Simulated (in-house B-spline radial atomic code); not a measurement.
**Mt³⁺: excited configurations**

Wanted: excitation energies of Mt³⁺ as differences of total energies (ΔSCF).

Program: in-house B-spline radial atomic code version 1. Level of theory: scalar-relativistic (spin-free one-electron X2C) RPBE, spin-polarised, spherical fractional occupations, Fermi nucleus, basis-set limit. These are calculated values, not measurements, unless marked.

### Step 1. What is computed

| Property | Result |
| --- | --- |
| element | meitnerium (Z = 109) |
| charge | +3 |
| electrons | 106 |
| configuration | [Rn] 5f14 6d5 7s1 |
| Hamiltonian | scalar-relativistic (X2C) |
| nucleus | Fermi, rms radius 6.020 fm |

The outer shells:

[Rn] 5f14 6d5 7s1
```
[Rn] core
5f [↑↓][↑↓][↑↓][↑↓][↑↓][↑↓][↑↓]
6d [↑ ][↑ ][↑ ][↑ ][↑ ]
7s [↑ ]
```

Where spins are not typed, each open shell is filled with up spins first.

The configuration is taken from the isoelectronic series, and need not be the lowest at this charge.

Input settings:

```ini
Z = 109
electrons = 106.0
configuration = [Rn] 5f14 6d5 7s1
hamiltonian = x2c
method = rpbe,pbe
spin_polarised = True
nucleus = fermi
rms_radius = 6.019619753085271
mass_number = 277
atomic_mass = 277.153525
speed_of_light = 137.035999084
```

This reference run was done before. Its total energy is -43686.306726 hartree, and its levels are (the highest eight at most):

```csv
orbital,occupation,energy (eV),<r> (bohr)
6s up,1,-143.98,1.004
6s down,1,-142.48,0.9959
6p up,3,-84.859,1.244
5f up,7,-82.332,0.7781
6p down,3,-81.940,1.228
5f down,7,-81.645,0.7716
6d up,5,-37.110,1.743
7s up,1,-35.776,2.290
```

### Step 2. [Rn] 5f14 6d4 7s1 8p1

Changes to the settings of step 1:

```diff
@@ -2,3 +2,3 @@
 electrons = 106.0
-configuration = [Rn] 5f14 6d5 7s1
+configuration = [Rn] 5f14 6d4 7s1 8p1
 hamiltonian = x2c
```

The program writes no log. Results of the run, from its result record (rounded, main fields):

```text
{
  "status": "converged",
  "iterations": 10,
  "energy [hartree]": {"total": -43685.2810441, "kinetic": 60595.5133632, "nuclear": -119269.09483, "coulomb": 15669.1270604, "xc": -680.826637915},
  "orbitals [hartree, bohr; first row names the columns]": [
    ["name", "occ", "eps", "<r>"],
    ["1s up", 1.0, -6520.8445, 0.009287],
    ["1s down", 1.0, -6520.843, 0.009287],
    ["2s up", 1.0, -1309.6304, 0.042108],
    ["2s down", 1.0, -1309.624, 0.042107],
    ["2p up", 3.0, -1019.2437, 0.041882],
    ["2p down", 3.0, -1019.238, 0.041882],
    ["3s up", 1.0, -349.27007, 0.11197],
    ["3s down", 1.0, -349.26762, 0.11197],
    ["3p up", 3.0, -271.21818, 0.11982],
    ["3p down", 3.0, -271.21573, 0.11982],
    ["3d up", 5.0, -214.71228, 0.11184],
    ["3d down", 5.0, -214.7079, 0.11184],
    ["4s up", 1.0, -99.086618, 0.24068],
    ["4s down", 1.0, -99.081444, 0.24068],
    ["4p up", 3.0, -73.643919, 0.26592],
    ["4p down", 3.0, -73.639177, 0.26592],
    ["4d up", 5.0, -52.4583, 0.27702],
    ["4d down", 5.0, -52.452658, 0.27701],
    ["5s up", 1.0, -25.912321, 0.47939],
    ["5s down", 1.0, -25.900192, 0.47942],
    ["5p up", 3.0, -17.468815, 0.54727],
    ["5p down", 3.0, -17.458294, 0.54731],
    ["4f up", 7.0, -33.320423, 0.26428],
    ["4f down", 7.0, -33.315064, 0.26427],
    ["5d up", 5.0, -9.9530791, 0.62607],
    ["5d down", 5.0, -9.9427314, 0.62575],
    ["6s up", 1.0, -5.5882628, 1.0016],
    ["6s down", 1.0, -5.5383849, 0.99467],
    ["6p up", 3.0, -3.3999008, 1.2348],
    ["6p down", 3.0, -3.3039584, 1.2209],
    ["5f up", 7.0, -3.3276387, 0.77629],
    ["5f down", 7.0, -3.3045471, 0.77067],
    ["6d up", 4.0, -1.6025605, 1.6901],
    ["7s up", 1.0, -1.5026045, 2.2122],
    ["8p up", 1.0, -0.49762522, 5.4464]
  ],
  "sum_r [bohr^k]": {"-1": 1183.521, "1": 56.07514, "2": 83.0177},
  "energy_minus_base [hartree]": 1.0256823
}
```

It took 0.27 s on 1 thread, shared host.

energy_minus_base is the energy less that of the reference run.

### Step 3. Run with [Xe] 4f14 5d9 5f14 6s2 6p6 6d6 7s1

Changes to the settings of step 2:

```diff
@@ -2,3 +2,3 @@
 electrons = 106.0
-configuration = [Rn] 5f14 6d4 7s1 8p1
+configuration = [Xe] 4f14 5d9 5f14 6s2 6p6 6d6 7s1
 hamiltonian = x2c
```

Results of the run:

```text
{
  "status": "converged",
  "iterations": 10,
  "energy [hartree]": {"total": -43677.7567478, "kinetic": 60588.3107324, "nuclear": -119246.177585, "coulomb": 15660.4675983, "xc": -680.357493764},
  "orbitals [hartree, bohr; first row names the columns]": [
    ["name", "occ", "eps", "<r>"],
    ["1s up", 1.0, -6521.0622, 0.009287],
    ["1s down", 1.0, -6521.0608, 0.009287],
    ["2s up", 1.0, -1309.8531, 0.042107],
    ["2s down", 1.0, -1309.8345, 0.042107],
    ["2p up", 3.0, -1019.4663, 0.041882],
    ["2p down", 3.0, -1019.4494, 0.041881],
    ["3s up", 1.0, -349.44614, 0.11197],
    ["3s down", 1.0, -349.43771, 0.11196],
    ["3p up", 3.0, -271.39231, 0.11982],
    ["3p down", 3.0, -271.38362, 0.11982],
    ["3d up", 5.0, -214.89241, 0.11183],
    ["3d down", 5.0, -214.87792, 0.11183],
    ["4s up", 1.0, -99.243236, 0.24066],
    ["4s down", 1.0, -99.22662, 0.24067],
    ["4p up", 3.0, -73.796163, 0.26588],
    ["4p down", 3.0, -73.781747, 0.26588],
    ["4d up", 5.0, -52.609962, 0.27696],
    ["4d down", 5.0, -52.593038, 0.27694],
    ["5s up", 1.0, -26.03014, 0.47885],
    ["5s down", 1.0, -25.981132, 0.47876],
    ["5p up", 3.0, -17.563171, 0.54593],
    ["5p down", 3.0, -17.511102, 0.546],
    ["4f up", 7.0, -33.470859, 0.26421],
    ["4f down", 7.0, -33.453964, 0.26416],
    ["5d up", 5.0, -10.013101, 0.62267],
    ["5d down", 4.0, -9.9631582, 0.62278],
    ["5f up", 7.0, -3.3254827, 0.76201],
    ["5f down", 7.0, -3.2740902, 0.75953],
    ["6s up", 1.0, -5.4860971, 0.99211],
    ["6s down", 1.0, -5.4289398, 0.98737],
    ["6p up", 3.0, -3.2444978, 1.2222],
    ["6p down", 3.0, -3.1534752, 1.2111],
    ["6d up", 5.0, -1.4169746, 1.6968],
    ["6d down", 1.0, -1.2896072, 1.7052],
    ["7s up", 1.0, -1.3371119, 2.2584]
  ],
  "sum_r [bohr^k]": {"-1": 1183.313, "1": 53.17542, "2": 56.25899},
  "energy_minus_base [hartree]": 8.54997861
}
```

It took 0.27 s on 1 thread, shared host.

### Step 4. Run with [Xe] 4f14 5d10 5f14 6s2 6p5 6d5 6f1 7s1

Changes to the settings of step 3:

```diff
@@ -2,3 +2,3 @@
 electrons = 106.0
-configuration = [Xe] 4f14 5d9 5f14 6s2 6p6 6d6 7s1
+configuration = [Xe] 4f14 5d10 5f14 6s2 6p5 6d5 6f1 7s1
 hamiltonian = x2c
```

Results of the run:

```text
{
  "status": "converged",
  "iterations": 10,
  "energy [hartree]": {"total": -43683.6412998, "kinetic": 60592.7264591, "nuclear": -119264.998892, "coulomb": 15669.506287, "xc": -680.875154209},
  "orbitals [hartree, bohr; first row names the columns]": [
    ["name", "occ", "eps", "<r>"],
    ["1s up", 1.0, -6520.8796, 0.009287],
    ["1s down", 1.0, -6520.8751, 0.009287],
    ["2s up", 1.0, -1309.644, 0.042107],
    ["2s down", 1.0, -1309.6344, 0.042107],
    ["2p up", 3.0, -1019.2579, 0.041882],
    ["2p down", 3.0, -1019.2483, 0.041882],
    ["3s up", 1.0, -349.27444, 0.11197],
    ["3s down", 1.0, -349.26952, 0.11197],
    ["3p up", 3.0, -271.2226, 0.11982],
    ["3p down", 3.0, -271.21754, 0.11982],
    ["3d up", 5.0, -214.71602, 0.11184],
    ["3d down", 5.0, -214.70861, 0.11184],
    ["4s up", 1.0, -99.091366, 0.24068],
    ["4s down", 1.0, -99.082267, 0.24068],
    ["4p up", 3.0, -73.648635, 0.26592],
    ["4p down", 3.0, -73.64007, 0.26591],
    ["4d up", 5.0, -52.462867, 0.27702],
    ["4d down", 5.0, -52.452958, 0.277],
    ["5s up", 1.0, -25.91801, 0.47938],
    ["5s down", 1.0, -25.896858, 0.47944],
    ["5p up", 3.0, -17.474176, 0.54725],
    ["5p down", 3.0, -17.455842, 0.54726],
    ["4f up", 7.0, -33.324436, 0.26429],
    ["4f down", 7.0, -33.314913, 0.26426],
    ["5d up", 5.0, -9.9579311, 0.62601],
    ["5d down", 5.0, -9.9384155, 0.62528],
    ["5f up", 7.0, -3.3297445, 0.77483],
    ["5f down", 7.0, -3.2874164, 0.76658],
    ["6s up", 1.0, -5.5860906, 0.99973],
    ["6s down", 1.0, -5.4948, 0.99038],
    ["6p up", 3.0, -3.3844334, 1.2286],
    ["6p down", 2.0, -3.2326366, 1.2142],
    ["6d up", 5.0, -1.5620074, 1.6758],
    ["6f up", 1.0, -0.49110103, 3.3906],
    ["7s up", 1.0, -1.4469066, 2.2145]
  ],
  "sum_r [bohr^k]": {"-1": 1183.484, "1": 54.33903, "2": 64.69587},
  "energy_minus_base [hartree]": 2.66542661
}
```

Wall time 0.27 s (1 thread, shared host).

### Step 5. Configuration [Rn] 5f14 6d5 8p1

Changes to the settings of step 4:

```diff
@@ -2,3 +2,3 @@
 electrons = 106.0
-configuration = [Xe] 4f14 5d10 5f14 6s2 6p5 6d5 6f1 7s1
+configuration = [Rn] 5f14 6d5 8p1
 hamiltonian = x2c
```

Results of the run:

```text
{
  "status": "converged",
  "iterations": 10,
  "energy [hartree]": {"total": -43685.3744693, "kinetic": 60594.2106843, "nuclear": -119277.61414, "coulomb": 15679.032411, "xc": -681.003424599},
  "orbitals [hartree, bohr; first row names the columns]": [
    ["name", "occ", "eps", "<r>"],
    ["1s up", 1.0, -6520.753, 0.009287],
    ["1s down", 1.0, -6520.7533, 0.009287],
    ["2s up", 1.0, -1309.5314, 0.042108],
    ["2s down", 1.0, -1309.5246, 0.042107],
    ["2p up", 3.0, -1019.1444, 0.041882],
    ["2p down", 3.0, -1019.1382, 0.041882],
    ["3s up", 1.0, -349.17205, 0.11197],
    ["3s down", 1.0, -349.16975, 0.11197],
    ["3p up", 3.0, -271.12027, 0.11982],
    ["3p down", 3.0, -271.11789, 0.11982],
    ["3d up", 5.0, -214.61397, 0.11184],
    ["3d down", 5.0, -214.60925, 0.11184],
    ["4s up", 1.0, -98.989961, 0.24068],
    ["4s down", 1.0, -98.984584, 0.24069],
    ["4p up", 3.0, -73.547247, 0.26592],
    ["4p down", 3.0, -73.542501, 0.26592],
    ["4d up", 5.0, -52.361588, 0.27702],
    ["4d down", 5.0, -52.35586, 0.27701],
    ["5s up", 1.0, -25.817439, 0.47939],
    ["5s down", 1.0, -25.804174, 0.47943],
    ["5p up", 3.0, -17.373872, 0.54724],
    ["5p down", 3.0, -17.362669, 0.54731],
    ["4f up", 7.0, -33.223827, 0.26429],
    ["4f down", 7.0, -33.218374, 0.26427],
    ["5d up", 5.0, -9.85749, 0.62607],
    ["5d down", 5.0, -9.8472079, 0.62574],
    ["6s up", 1.0, -5.498736, 1.0035],
    ["6s down", 1.0, -5.4431582, 0.99555],
    ["6p up", 3.0, -3.3229196, 1.2394],
    ["6p down", 3.0, -3.215688, 1.2256],
    ["5f up", 7.0, -3.2339766, 0.7776],
    ["5f down", 7.0, -3.2094084, 0.77123],
    ["6d up", 5.0, -1.5438683, 1.7048],
    ["8p up", 1.0, -0.49278879, 5.505]
  ],
  "sum_r [bohr^k]": {"-1": 1183.593, "1": 55.72874, "2": 81.94187},
  "energy_minus_base [hartree]": 0.932257096
}
```

Run time: 0.27 s. Hardware: 1 thread, shared host.

### Step 6. Run with 1s2 2s2 2p6 3s2 3p6 3d10 4s2 4p6 4d10 4f14 5s2 5p6 5d10 5f14 6s2 6p6 6d1,3 7s0,1 7d1,0

In configurations, two counts after a shell (as in p1,2) give the electrons with spin up and with spin down.

Changes to the settings of step 5:

```diff
@@ -2,3 +2,3 @@
 electrons = 106.0
-configuration = [Rn] 5f14 6d5 8p1
+configuration = 1s2 2s2 2p6 3s2 3p6 3d10 4s2 4p6 4d10 4f14 5s2 5p6 5d10 5f14 6s2 6p6 6d1,3 7s0,1 7d1,0
 hamiltonian = x2c
```

Results of the run:

```text
{
  "status": "converged",
  "iterations": 11,
  "energy [hartree]": {"total": -43685.249125, "kinetic": 60595.3450782, "nuclear": -119273.821742, "coulomb": 15673.9490588, "xc": -680.721519936},
  "orbitals [hartree, bohr; first row names the columns]": [
    ["name", "occ", "eps", "<r>"],
    ["1s up", 1.0, -6520.7989, 0.009287],
    ["1s down", 1.0, -6520.8004, 0.009287],
    ["2s up", 1.0, -1309.5799, 0.042107],
    ["2s down", 1.0, -1309.5831, 0.042107],
    ["2p up", 3.0, -1019.1938, 0.041882],
    ["2p down", 3.0, -1019.1965, 0.041882],
    ["3s up", 1.0, -349.2226, 0.11197],
    ["3s down", 1.0, -349.22393, 0.11197],
    ["3p up", 3.0, -271.17074, 0.11982],
    ["3p down", 3.0, -271.17205, 0.11982],
    ["3d up", 5.0, -214.66331, 0.11184],
    ["3d down", 5.0, -214.66551, 0.11184],
    ["4s up", 1.0, -99.037158, 0.24068],
    ["4s down", 1.0, -99.039816, 0.24068],
    ["4p up", 3.0, -73.594744, 0.26592],
    ["4p down", 3.0, -73.597247, 0.26592],
    ["4d up", 5.0, -52.408419, 0.27701],
    ["4d down", 5.0, -52.411372, 0.27702],
    ["4f up", 7.0, -33.270796, 0.26427],
    ["4f down", 7.0, -33.273595, 0.26428],
    ["5s up", 1.0, -25.857619, 0.47941],
    ["5s down", 1.0, -25.863599, 0.4794],
    ["5p up", 3.0, -17.415167, 0.54728],
    ["5p down", 3.0, -17.42047, 0.54728],
    ["5d up", 5.0, -9.899324, 0.62583],
    ["5d down", 5.0, -9.9047258, 0.62598],
    ["5f up", 7.0, -3.2648405, 0.77229],
    ["5f down", 7.0, -3.2763022, 0.77513],
    ["6s up", 1.0, -5.5069059, 0.99681],
    ["6s down", 1.0, -5.5305125, 1.0003],
    ["6p up", 3.0, -3.2863608, 1.224],
    ["6p down", 3.0, -3.3339816, 1.2329],
    ["6d up", 1.0, -1.4536659, 1.6923],
    ["6d down", 3.0, -1.5320595, 1.6948],
    ["7s down", 1.0, -1.4386744, 2.2326],
    ["7d up", 1.0, -0.56025697, 4.2478]
  ],
  "sum_r [bohr^k]": {"-1": 1183.564, "1": 54.92083, "2": 70.49395},
  "energy_minus_base [hartree]": 1.05760147
}
```

It took 0.27 s on 1 thread, shared host.

### Step 7. Run with 1s2 2s2 2p6 3s2 3p6 3d10 4s2 4p6 4d10 4f14 5s2 5p6 5d10 5f6,7 6s2 6p6 6d0,5 7s0,1 7d0,1

Input settings:

```ini
Z = 109
electrons = 106.0
configuration = 1s2 2s2 2p6 3s2 3p6 3d10 4s2 4p6 4d10 4f14 5s2 5p6 5d10 5f6,7 6s2 6p6 6d0,5 7s0,1 7d0,1
hamiltonian = x2c
method = rpbe,pbe
spin_polarised = True
nucleus = fermi
rms_radius = 6.019619753085271
mass_number = 277
atomic_mass = 277.153525
speed_of_light = 137.035999084
```

Results of the run:

```text
{
  "status": "converged",
  "iterations": 10,
  "energy [hartree]": {"total": -43683.5998984, "kinetic": 60595.0788239, "nuclear": -119243.225986, "coulomb": 15644.9308393, "xc": -680.383575208},
  "orbitals [hartree, bohr; first row names the columns]": [
    ["name", "occ", "eps", "<r>"],
    ["1s up", 1.0, -6521.0857, 0.009287],
    ["1s down", 1.0, -6521.087, 0.009287],
    ["2s up", 1.0, -1309.8828, 0.042108],
    ["2s down", 1.0, -1309.8916, 0.042108],
    ["2p up", 3.0, -1019.4967, 0.041882],
    ["2p down", 3.0, -1019.5046, 0.041883],
    ["3s up", 1.0, -349.55104, 0.11197],
    ["3s down", 1.0, -349.56325, 0.11197],
    ["3p up", 3.0, -271.49889, 0.11982],
    ["3p down", 3.0, -271.51206, 0.11983],
    ["3d up", 5.0, -214.99085, 0.11184],
    ["3d down", 5.0, -215.00485, 0.11184],
    ["4s up", 1.0, -99.358065, 0.24068],
    ["4s down", 1.0, -99.370557, 0.24067],
    ["4p up", 3.0, -73.914127, 0.2659],
    ["4p down", 3.0, -73.924823, 0.26591],
    ["4d up", 5.0, -52.726358, 0.27698],
    ["4d down", 5.0, -52.738893, 0.277],
    ["4f up", 7.0, -33.59113, 0.26421],
    ["4f down", 7.0, -33.6067, 0.26424],
    ["5s up", 1.0, -26.145665, 0.47905],
    ["5s down", 1.0, -26.185599, 0.47914],
    ["5p up", 3.0, -17.687648, 0.54646],
    ["5p down", 3.0, -17.730569, 0.54652],
    ["5d up", 5.0, -10.150175, 0.62354],
    ["5d down", 5.0, -10.194805, 0.62395],
    ["5f up", 6.0, -3.4707164, 0.76029],
    ["5f down", 7.0, -3.5283229, 0.7654],
    ["6s up", 1.0, -5.6341927, 0.98634],
    ["6s down", 1.0, -5.7183139, 0.99328],
    ["6p up", 3.0, -3.3483374, 1.2058],
    ["6p down", 3.0, -3.4791082, 1.2183],
    ["6d down", 5.0, -1.6216243, 1.6532],
    ["7s down", 1.0, -1.4885365, 2.1938],
    ["7d down", 1.0, -0.56745461, 4.0838]
  ],
  "sum_r [bohr^k]": {"-1": 1183.285, "1": 55.15094, "2": 70.02387},
  "energy_minus_base [hartree]": 2.70682801
}
```

Wall time 0.25 s (1 thread, shared host).

### Step 8. Energies above the reference

| net move | configuration | 2|M_S|+1 | energy above the reference (eV) | largest <r> (bohr) |
| --- | --- | --- | --- | --- |
| 7s → 8p | [Rn] 5f14 6d5 8p1 | 7 | 25.368 | 5.51 |
| 6d → 8p | [Rn] 5f14 6d4 7s1 8p1 | 7 | 27.910 | 5.45 |
| 6d → 7d, spins typed | 1s2 2s2 2p6 3s2 3p6 3d10 4s2 4p6 4d10 4f14 5s2 5p6 5d10 5f14 6s2 6p6 6d1,3 7s0,1 7d1,0 | 3 | 28.779 | 4.25 |
| 6p → 6f | [Xe] 4f14 5d10 5f14 6s2 6p5 6d5 6f1 7s1 | 9 | 72.530 | 3.39 |
| 5f → 7d, spins typed | 1s2 2s2 2p6 3s2 3p6 3d10 4s2 4p6 4d10 4f14 5s2 5p6 5d10 5f6,7 6s2 6p6 6d0,5 7s0,1 7d0,1 | 9 | 73.657 | 4.08 |
| 5d → 6d | [Xe] 4f14 5d9 5f14 6s2 6p6 6d6 7s1 | 7 | 232.66 | 2.26 |

At the bottom stands 7s → 8p (25.368 eV), at the top 5d → 6d (232.66 eV). 3 of them lie more than 60 % above minus the reference's highest level (35.776 eV), in the range where a state can decay by emitting an electron. The reference has 2|M_S|+1 = 7; 3 of the configurations differ from it in spin. These are spherical averages at the typed spins, not spectroscopic levels.
